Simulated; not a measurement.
# TiOs: the cost of one run

Computed with an electronic-structure code (DFT PBE, scalar-relativistic, plane waves, PAW, unless a step's input says otherwise).

1 further run of the same task is left out (set aside as unsound or not needed).

## (1) The structure to begin with

Symmetry: Pm-3m, No. 221, cubic system. Conventional cell: a = 3.080 Å, b = 3.080 Å, c = 3.080 Å, α = 90.00°, β = 90.00°, γ = 90.00°. Ti (site symmetry m-3m) is surrounded by 8 Os at 2.67 Å. Around Os (site symmetry m-3m) lie 8 Ti at 2.67 Å.

Structure file:

```cif
data_structure
_symmetry_space_group_name_H-M 'P 1'
_symmetry_Int_Tables_number 1
_cell_length_a 3.0800
_cell_length_b 3.0800
_cell_length_c 3.0800
_cell_angle_alpha 90.000
_cell_angle_beta 90.000
_cell_angle_gamma 90.000
_cell_volume 29.22
loop_
_atom_site_label
_atom_site_type_symbol
_atom_site_fract_x
_atom_site_fract_y
_atom_site_fract_z
_atom_site_occupancy
Ti1 Ti 0.50000 0.50000 0.50000 1
Os1 Os 0.00000 0.00000 0.00000 1
```

The structure comes from the Crystallography Open Database.

## (2) A random distortion, cell strained

What differs from the listed cell: strain xx, yy, zz, yz, xz, xy = +5.4, +2.4, +2.8, +2.0, -0.8, +0.9 %; atoms moved by 0.15 Å root mean square, at most 0.15 Å.

input.yaml

```yaml
crystal:
  lattice:
    - [3.245858, 0.0284284, -0.0250404]
    - [0.0284284, 3.1546284, 0.0616]
    - [-0.0250404, 0.0616, 3.1652236]
  atoms:
    - { symbol: Ti, position: [0.4697564935, 0.4731331169, 0.5271201299] }
    - { symbol: Os, position: [0.0302435065, 0.0268668831, -0.0271201299] }
basis:
  ecutwfc: 420
kpoints:
  mp_grid: { grid: [12, 12, 12] }
hamiltonian:
  xc: pbe
scf:
  occupations: { method: gaussian, width: 0.1 }
output:
  forces: true
  stress: true
  eigenvalues: true
```

Started as:

```sh
> dft run input.yaml --threads 1 --pin off --max-ram 1331MiB --backend cpu --events-out ev --progress --plain --runs-dir out
```

What time and memory should one allow on 1 thread of an x86-64 CPU, shared host?

About 83 s, with a peak of 0.79 GiB.
